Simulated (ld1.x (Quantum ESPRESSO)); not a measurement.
**Pseudopotential generation for Ga: TM, LDA (PW92)**

Task: generate the file, and judge it by its errors in other configurations, its logarithmic derivatives, its ghosts and its cutoff.

Program: ld1.x (Quantum ESPRESSO) 7.5. Reference atom: LDA (PW92), scalar-relativistic, spherical and spin-unpolarised. All values are calculated.

## Step 1: Starting point

Typed settings, in words:

```
element                 : gallium (Ga, Z = 31)
type                    : norm-conserving Troullier–Martins (Kleinman–Bylander form)
frozen core             : [Ar]
valence charge          : 13
reference configuration : 3d10 4s2 4p1
partial waves           : 4s (bound): rc 1.85 bohr; 4p (bound): rc 1.95 bohr; 3d (bound): rc 1.30 bohr
local potential         : the d channel
core correction         : not asked for
```

## Step 2: Generation

File Ga.in:

```
 &input
   title='Ga', zed=31., rel=1, dft='PW', iswitch=3,
   config='[Ar] 3d10 4s2 4p1',
   nld=3, rlderiv=2.15, eminld=-3.0, emaxld=5.0, deld=0.02
 /
 &inputp
   pseudotype=2, tm=.true., lloc=2,
   nlcc=.false.,
   file_pseudopw='Ga.UPF', file_wfcaegen='ae.wfc', file_wfcncgen='nc.wfc', file_beta='beta', file_chi='chi'
 /
3
4S  1  0   2.00   0.00  1.85  1.85  0.0
4P  2  1   1.00   0.00  1.95  1.95  0.0
3D  3  2  10.00   0.00  1.30  1.30  0.0
 &test
   configts(1)='3d10 4s2 4p1'
 /
```

Run with:

```console
ld1.x < Ga.in > Ga.out
```

The output, Ga.out (without the banner and most projector matrices):

```text
     Program LD1 v.7.5
     --------------------------- All-electron run ----------------------------

     Ga
     scalar relativistic calculation

     atomic number is 31.00
     dft =PW   lsd =0 sic =0 latt =0  beta=0.20 tr2=1.0E-14
     Exchange-correlation= PW
                           (   1   4   0   0   0   0   0)
     mesh =1205 r(mesh) = 101.09016 a.u. xmin = -7.00 dx = 0.01250
     1 Ry =  13.60569312 eV, c = 137.03599908

     n l     nl                  e(Ry)          e(Ha)          e(eV)
     1 0     1S 1( 2.00)      -750.4709      -375.2355    -10210.6771
     2 0     2S 1( 2.00)       -92.6127       -46.3063     -1260.0596
     2 1     2P 1( 6.00)       -80.7168       -40.3584     -1098.2081
     3 0     3S 1( 2.00)       -10.8363        -5.4181      -147.4352
     3 1     3P 1( 6.00)        -7.2513        -3.6257       -98.6593
     3 2     3D 1(10.00)        -1.4264        -0.7132       -19.4071
     4 0     4S 1( 2.00)        -0.6740        -0.3370        -9.1703
     4 1     4P 1( 1.00)        -0.2009        -0.1004        -2.7331

     final scf error:  1.6E-15 reached in  29 iterations

     Etot =   -3882.243583 Ry,   -1941.121791 Ha,  -52820.614817 eV

     Ekin =    3946.704062 Ry,    1973.352031 Ha,   53697.644309 eV
     Encl =   -9361.625946 Ry,   -4680.812973 Ha, -127371.409759 eV
     Eh   =    1677.888875 Ry,     838.944438 Ha,   22828.841128 eV
     Exc  =    -145.210573 Ry,     -72.605287 Ha,   -1975.690495 eV

     normalization and overlap integrals

     s(1S/1S) =  1.000000  <r> =   0.0487  <r2> =    0.0032  r(max) =   0.0319
     s(2S/2S) =  1.000000  <r> =   0.2182  <r2> =    0.0562  r(max) =   0.1833
     s(2P/2P) =  1.000000  <r> =   0.1909  <r2> =    0.0447  r(max) =   0.1464
     s(3S/3S) =  1.000000  <r> =   0.6531  <r2> =    0.4929  r(max) =   0.5647
     s(3P/3P) =  1.000000  <r> =   0.6800  <r2> =    0.5460  r(max) =   0.5647
     s(3D/3D) =  1.000000  <r> =   0.8111  <r2> =    0.8645  r(max) =   0.5305
     s(4S/4S) =  1.000000  <r> =   2.3302  <r2> =    6.3244  r(max) =   1.8748
     s(4P/4P) =  1.000000  <r> =   3.3751  <r2> =   13.7520  r(max) =   2.5307

     ------------------------ End of All-electron run ------------------------

     --------------------- Generating NC pseudopotential ---------------------

      Generating local pot.: lloc=2, matching radius rcloc =   1.3000

      Wfc   4S  rcut= 1.852  Using Troullier-Martins method

      Wfc   4P  rcut= 1.946  Using Troullier-Martins method

     ------------------- End of pseudopotential generation -------------------

     [... the all-electron block is printed once more ...]


     Computing logarithmic derivative in   2.13781
     Computing logarithmic derivative in   2.13781
     Computing the partial wave expansion
     R is outside the sphere for l=    0 j= 0.00
     R is outside the sphere for l=    1 j= 0.00
       no projector for channel:   2

     ---------------------- Testing the pseudopotential ----------------------

     Ga
     scalar relativistic calculation

     atomic number is 31.00   valence charge is 13.00
     dft =PW   lsd =0 sic =0 latt =0  beta=0.20 tr2=1.0E-14
     mesh =1205 r(mesh) = 101.09016 xmin = -7.00 dx = 0.01250

     n l     nl             e AE (Ry)        e PS (Ry)    De AE-PS (Ry)
     3 2     3D   1(10.00)       -1.42640       -1.42640        0.00001
     1 0     4S   1( 2.00)       -0.67400       -0.67400        0.00000
     2 1     4P   1( 1.00)       -0.20088       -0.20088       -0.00000

     eps = 8.2E-15  iter = 27

     Etot =   -3882.243583 Ry,   -1941.121791 Ha,  -52820.614817 eV
     Etotps =  -148.191774 Ry,     -74.095887 Ha,   -2016.251806 eV

     Ekin =     190.746388 Ry,      95.373194 Ha,    2595.236821 eV
     Encl =    -459.513059 Ry,    -229.756530 Ha,   -6251.993673 eV
     Ehrt =     138.523112 Ry,      69.261556 Ha,    1884.702951 eV
     Ecxc =     -19.514072 Ry,      -9.757036 Ha,    -265.502472 eV
     Epseu=       1.565857 Ry,       0.782928 Ha,      21.304567 eV

     ---------------------- End of pseudopotential test ----------------------
```

Wall time 2 s (1 thread of Neoverse-V1, shared host). This counts the later configuration tests of the new file too.

Partial waves on a coarse radial grid (AE all-electron, PS pseudo):

```csv
r (bohr),4p AE,4p PS
0.098,0.1233,0.0019
0.195,0.0570,0.0075
0.292,-0.0831,0.0169
0.390,-0.1806,0.0301
0.488,-0.2115,0.0472
0.585,-0.1906,0.0679
0.682,-0.1382,0.0922
0.780,-0.0688,0.1205
0.878,0.0068,0.1523
0.975,0.0814,0.1868
1.072,0.1523,0.2239
1.170,0.2182,0.2632
1.268,0.2776,0.3035
1.365,0.3297,0.3431
1.463,0.3758,0.3817
1.560,0.4151,0.4172
1.658,0.4490,0.4495
1.755,0.4771,0.4772
1.852,0.5005,0.5005
1.950,0.5196,0.5196
2.047,0.5346,0.5346
2.145,0.5461,0.5461
2.242,0.5544,0.5544
2.340,0.5598,0.5598
2.438,0.5628,0.5628
2.535,0.5635,0.5635
```

## Step 3: Transferability test

File Ga.test.in:

```
 &input
   title='Ga', zed=31., rel=1, dft='PW', iswitch=2,
   config='[Ar] 3d10 4s2 4p1'
 /
 &test
   file_pseudo='Ga.UPF', nconf=10,
   configts(1)='3d10 4s2 4p1',
   configts(2)='3d10 4s2 4p0',
   configts(3)='3d10 4s1 4p0',
   configts(4)='3d10 4s0 4p0',
   configts(5)='3d10 4s1 4p1',
   configts(6)='3d9 4s2 4p1',
   configts(7)='3d9 4s2 4p2',
   configts(8)='3d10 4s0 4p3',
   configts(9)='3d10 4s2 4p1', lsdts(9)=1,
   configts(10)='3d10 4s1 4p0', lsdts(10)=1
 /
```

Run with:

```console
ld1.x < Ga.test.in > Ga.test.out
```

Ga.test.out, the pseudopotential blocks, each with the warnings that came before it:

```text
     ---------------------- Testing the pseudopotential ----------------------

     Ga
     scalar relativistic calculation

     atomic number is 31.00   valence charge is 13.00
     dft =PW   lsd =0 sic =0 latt =0  beta=0.20 tr2=1.0E-14
     mesh =1205 r(mesh) = 101.09016 xmin = -7.00 dx = 0.01250

     n l     nl             e AE (Ry)        e PS (Ry)    De AE-PS (Ry)
     3 2     3D   1(10.00)       -1.42640       -1.42640        0.00001
     1 0     4S   1( 2.00)       -0.67400       -0.67400        0.00000
     2 1     4P   1( 1.00)       -0.20088       -0.20088       -0.00000

     eps = 8.8E-15  iter = 27

     Etot =   -3882.243583 Ry,   -1941.121791 Ha,  -52820.614817 eV
     Etotps =  -148.191774 Ry,     -74.095887 Ha,   -2016.251806 eV

     Ekin =     190.746388 Ry,      95.373194 Ha,    2595.236823 eV
     Encl =    -459.513060 Ry,    -229.756530 Ha,   -6251.993675 eV
     Ehrt =     138.523112 Ry,      69.261556 Ha,    1884.702951 eV
     Ecxc =     -19.514072 Ry,      -9.757036 Ha,    -265.502472 eV
     Epseu=       1.565857 Ry,       0.782928 Ha,      21.304567 eV

     ---------------------- End of pseudopotential test ----------------------

     ---------------------- Testing the pseudopotential ----------------------

     Ga
     [...]
     n l     nl             e AE (Ry)        e PS (Ry)    De AE-PS (Ry)
     3 2     3D   1(10.00)       -2.04010       -2.03644       -0.00366
     1 0     4S   1( 2.00)       -1.22402       -1.22384       -0.00017
     2 1     4P   1( 0.00)       -0.68347       -0.68345       -0.00002

     eps = 3.7E-15  iter = 24

     Etot =   -3881.811222 Ry,   -1940.905611 Ha,  -52814.732244 eV
     Etotps =  -147.759370 Ry,     -73.879685 Ha,   -2010.368645 eV
     dEtot_ae =       0.432361 Ry
     dEtot_ps =       0.432404 Ry,   Delta E=      -0.000043 Ry

     [...]
     ---------------------- End of pseudopotential test ----------------------

     ---------------------- Testing the pseudopotential ----------------------

     Ga
     [...]
     n l     nl             e AE (Ry)        e PS (Ry)    De AE-PS (Ry)
     3 2     3D   1(10.00)       -2.92098       -2.91098       -0.01000  !
     1 0     4S   1( 1.00)       -1.94570       -1.94477       -0.00093
     2 1     4P   1( 0.00)       -1.32541       -1.32506       -0.00035

     eps = 2.7E-15  iter = 21

     Etot =   -3880.231156 Ry,   -1940.115578 Ha,  -52793.234354 eV
     Etotps =  -146.179665 Ry,     -73.089833 Ha,   -1988.875663 eV
     dEtot_ae =       2.012427 Ry
     dEtot_ps =       2.012109 Ry,   Delta E=       0.000318 Ry

     [...]
     ---------------------- End of pseudopotential test ----------------------

     Warning: n=2, l=1 expected 0 nodes, found 1
     ---------------------- Testing the pseudopotential ----------------------

     Ga
     [...]
     n l     nl             e AE (Ry)        e PS (Ry)    De AE-PS (Ry)
     3 2     3D   1(10.00)       -3.88444       -3.86757       -0.01686  !
     1 0     4S   1( 0.00)       -2.69761       -2.69577       -0.00184
     2 1     4P   1( 0.00)       -1.99689       -2.09134        0.09445  !

     eps = 2.6E-15  iter = 23

     Etot =   -3877.908883 Ry,   -1938.954442 Ha,  -52761.638227 eV
     Etotps =  -143.858547 Ry,     -71.929273 Ha,   -1957.295238 eV
     dEtot_ae =       4.334699 Ry
     dEtot_ps =       4.333228 Ry,   Delta E=       0.001472 Ry

     [...]
     ---------------------- End of pseudopotential test ----------------------

     ---------------------- Testing the pseudopotential ----------------------

     Ga
     [...]
     n l     nl             e AE (Ry)        e PS (Ry)    De AE-PS (Ry)
     3 2     3D   1(10.00)       -2.17277       -2.16933       -0.00344
     1 0     4S   1( 1.00)       -1.30447       -1.30394       -0.00053
     2 1     4P   1( 1.00)       -0.74925       -0.74901       -0.00025

     eps = 2.2E-15  iter = 27

     Etot =   -3881.263599 Ry,   -1940.631799 Ha,  -52807.281452 eV
     Etotps =  -147.211930 Ry,     -73.605965 Ha,   -2002.920337 eV
     dEtot_ae =       0.979984 Ry
     dEtot_ps =       0.979845 Ry,   Delta E=       0.000139 Ry

     [...]
     ---------------------- End of pseudopotential test ----------------------

     BEWARE! Errors in PS-KS equations
     Warning: n=1, l=0 expected 0 nodes, found 2
     ---------------------- Testing the pseudopotential ----------------------

     Ga
     [...]
     n l     nl             e AE (Ry)        e PS (Ry)    De AE-PS (Ry)
     3 2     3D   1( 9.00)       -2.73472       -3.54491        0.81019  !
     1 0     4S   1( 2.00)       -1.44002       -2.11558        0.67556  !
     2 1     4P   1( 1.00)       -0.83263       -1.00964        0.17701  !

     eps = 7.1E-15  iter = 40

     Etot =   -3880.187678 Ry,   -1940.093839 Ha,  -52792.642805 eV
     Etotps =  -145.997107 Ry,     -72.998553 Ha,   -1986.391832 eV
     dEtot_ae =       2.055905 Ry
     dEtot_ps =       2.194668 Ry,   Delta E=      -0.138763 Ry

     [...]
     ---------------------- End of pseudopotential test ----------------------

     ---------------------- Testing the pseudopotential ----------------------

     Ga
     [...]
     n l     nl             e AE (Ry)        e PS (Ry)    De AE-PS (Ry)
     3 2     3D   1( 9.00)       -2.08087       -2.12459        0.04372  !
     1 0     4S   1( 2.00)       -0.84925       -0.84863       -0.00061
     2 1     4P   1( 2.00)       -0.29633       -0.29375       -0.00258

     eps = 8.9E-15  iter = 34

     Etot =   -3880.743164 Ry,   -1940.371582 Ha,  -52800.200575 eV
     Etotps =  -146.669432 Ry,     -73.334716 Ha,   -1995.539283 eV
     dEtot_ae =       1.500419 Ry
     dEtot_ps =       1.522342 Ry,   Delta E=      -0.021923 Ry

     [...]
     ---------------------- End of pseudopotential test ----------------------

     ---------------------- Testing the pseudopotential ----------------------

     Ga
     [...]
     n l     nl             e AE (Ry)        e PS (Ry)    De AE-PS (Ry)
     3 2     3D   1(10.00)       -1.68649       -1.68715        0.00066
     1 0     4S   1( 0.00)       -0.82502       -0.82462       -0.00040
     2 1     4P   1( 3.00)       -0.30475       -0.30456       -0.00019

     eps = 8.7E-15  iter = 26

     Etot =   -3881.247913 Ry,   -1940.623956 Ha,  -52807.068037 eV
     Etotps =  -147.196268 Ry,     -73.598134 Ha,   -2002.707246 eV
     dEtot_ae =       0.995670 Ry
     dEtot_ps =       0.995507 Ry,   Delta E=       0.000163 Ry

     [...]
     ---------------------- End of pseudopotential test ----------------------

     ---------------------- Testing the pseudopotential ----------------------

     Ga
     [...]
     n l     nl             e AE (Ry)        e PS (Ry)    De AE-PS (Ry)
     3 2     3D   1( 5.00)       -1.42402       -1.42358       -0.00044
     1 0     4S   1( 1.00)       -0.69006       -0.69041        0.00035
     2 1     4P   1( 1.00)       -0.21751       -0.21763        0.00012
     3 2     3D   2( 5.00)       -1.41909       -1.41930        0.00021
     1 0     4S   2( 1.00)       -0.64794       -0.64735       -0.00060
     2 1     4P   2( 0.00)       -0.17458       -0.17430       -0.00028

     eps = 5.5E-15  iter = 28

     Etot =   -3882.254219 Ry,   -1941.127110 Ha,  -52820.759536 eV
     Etotps =  -148.202510 Ry,     -74.101255 Ha,   -2016.397873 eV
     dEtot_ae =      -0.010637 Ry
     dEtot_ps =      -0.010736 Ry,   Delta E=       0.000099 Ry

     [...]
     ---------------------- End of pseudopotential test ----------------------

     ---------------------- Testing the pseudopotential ----------------------

     Ga
     [...]
     n l     nl             e AE (Ry)        e PS (Ry)    De AE-PS (Ry)
     3 2     3D   1( 5.00)       -2.92573       -2.91591       -0.00981  !
     1 0     4S   1( 1.00)       -1.98588       -1.98644        0.00056
     2 1     4P   1( 0.00)       -1.36218       -1.36292        0.00075
     3 2     3D   2( 5.00)       -2.90838       -2.89762       -0.01076  !
     1 0     4S   2( 0.00)       -1.88767       -1.88443       -0.00324
     2 1     4P   2( 0.00)       -1.27027       -1.26823       -0.00203

     eps = 5.8E-15  iter = 20

     Etot =   -3880.255226 Ry,   -1940.127613 Ha,  -52793.561837 eV
     Etotps =  -146.204670 Ry,     -73.102335 Ha,   -1989.215876 eV
     dEtot_ae =       1.988357 Ry
     dEtot_ps =       1.987104 Ry,   Delta E=       0.001253 Ry

     [...]
     ---------------------- End of pseudopotential test ----------------------
```

1 test gave no usable energy difference (3d9 4s2 4p1).

Energies count from the reference configuration 3d10 4s2 4p1; the error is all-electron less pseudo. Spin-polarised rows fill open shells by Hund's rule and count from the unpolarised reference. A star marks tests that logged a warning.

```tsv
valence configuration	charge	ΔE all-electron (eV)	error AE − PS (meV)
3d10 4s2 4p0	+1	5.883	-0.6
3d10 4s1 4p0	+2	27.380	+4.3
3d10 4s0 4p0 *	+3	58.977	+20
3d10 4s1 4p1	+1	13.333	+1.9
3d9 4s2 4p2	0	20.414	-298
3d10 4s0 4p3	0	13.547	+2.2
3d10 4s2 4p1 (spin-polarised)	0	-0.145	+1.3
3d10 4s1 4p0 (spin-polarised)	+2	27.053	+17
```

## Step 4: Logarithmic derivatives

Taken from the files of the generation run. The phase is arctan(r·u′/u) with u = r·R, unwrapped, with energies in Ry. A pole is an energy at which the radial function vanishes at the test radius. The pseudo phase is shifted by a multiple of π to meet the all-electron one at the reference energy. Levels narrower than the energy grid can be missing from the poles. The last column is the largest difference on the grid between −1 and +1 Ry.

| channel | radius (bohr) | reference (Ry) | poles AE | poles PS | window around the reference with phases within 0.05 rad (Ry) | largest difference near zero (rad) |
| --- | --- | --- | --- | --- | --- | --- |
| s | 2.14 | -0.67 | 1.92 | 1.75 | below 3.0 | 0.009 |
| p | 2.14 | -0.20 | 3.32 | 3.16 | the whole range | 0.006 |
| d | 2.14 | -1.43 | -1.31 | -1.31 | below 1.1 | 0.034 |

Phases (rad) along the scan:

```csv
E (Ry),d AE,d PS,s AE,s PS
-3.00,1.299,1.300,1.197,1.195
-2.52,1.266,1.267,1.130,1.127
-2.04,1.196,1.198,1.019,1.016
-1.56,0.484,0.490,0.807,0.803
-1.08,-1.748,-1.745,0.324,0.322
-0.60,-1.859,-1.854,-0.515,-0.515
-0.12,-1.934,-1.925,-1.063,-1.065
0.36,-2.022,-2.006,-1.303,-1.309
0.84,-2.155,-2.121,-1.428,-1.436
1.32,-2.392,-2.313,-1.505,-1.517
1.80,-2.866,-2.676,-1.559,-1.577
2.28,-3.583,-3.301,-1.602,-1.628
2.76,-4.090,-3.893,-1.639,-1.679
3.24,-4.343,-4.221,-1.673,-1.739
3.72,-4.480,-4.395,-1.708,-1.826
4.20,-4.565,-4.499,-1.747,-2.002
4.68,-4.624,-4.568,-1.792,-2.620
```

## Step 5: Plane-wave convergence, by spherical Bessel functions

A separate test, outside the generator: the pseudo-atom's Hamiltonian at the reference potential is diagonalised in spherical Bessel functions j_l(qr) that vanish at 20 bohr, with q² up to the cutoff.

All-electron valence levels (Ry): 4s -0.6740, 4p -0.2009, 3d -1.4264. The lowest levels of each channel (Ry) by cutoff; the last column sums, over occupied levels, occupation times the distance from the level at 400 Ry. A positive value at high cutoff is not a bound level.

```csv
cutoff (Ry),s #1,s #2,p #1,p #2,d #1,f #1,Σ f·Δε (mRy)
8,-0.6783,-0.0510,-0.1991,0.0273,0.0495,0.1046,14769.7
25,-11.9831,-0.6711,-0.2010,0.0272,0.0487,0.1046,14757.3
50,-20.3194,-0.6739,-4.6537,-0.2009,0.0095,0.1046,14359.4
100,-22.3989,-0.6740,-7.8334,-0.2009,-1.2823,0.1046,1441.1
180,-22.4316,-0.6740,-8.0003,-0.2009,-1.4259,0.1046,5.0
300,-22.4337,-0.6740,-8.0023,-0.2009,-1.4264,0.1046,0.4
400,-22.4338,-0.6740,-8.0024,-0.2009,-1.4264,0.1046,0.0
```

The sum stays within 10 mRy from 180 Ry and within 1 mRy from 300 Ry. The sum leaves out empty levels, which can need more. Ghost test: ghost states, bound below the all-electron valence or empty levels of the same l: s at -305.2 eV, p at -108.9 eV.

## Step 6: What came out

| quantity | value |
| --- | --- |
| cutoffs for 10 and 1 mRy, occupied levels | 180 Ry and 300 Ry |
| bound ghosts | s at -305.23 eV, p at -108.88 eV |
| largest test error (AE − PS), unpolarised tests | -298 meV, for 3d9 4s2 4p2 (1 test unsolved) |
| largest phase difference near zero energy, channels read | 0.034 rad |

What this shows: It has a bound ghost (s, p), a state that the atom doesn't have, and that rules the file out. The worst unpolarised test, 3d9 4s2 4p2, is off by 298 meV on 20.4 eV; by total energies transferability rates as poor. Of the tests 1 gave no usable energy difference, which is a warning in itself. The potential is very hard: the looser tolerance needs 180 Ry. The slowest occupied level is 3d: taken alone it needs 180 Ry to come within 1 mRy, against 35 Ry for 4s. Near zero energy the largest phase difference among the channels read is 0.03 rad, in the d channel.
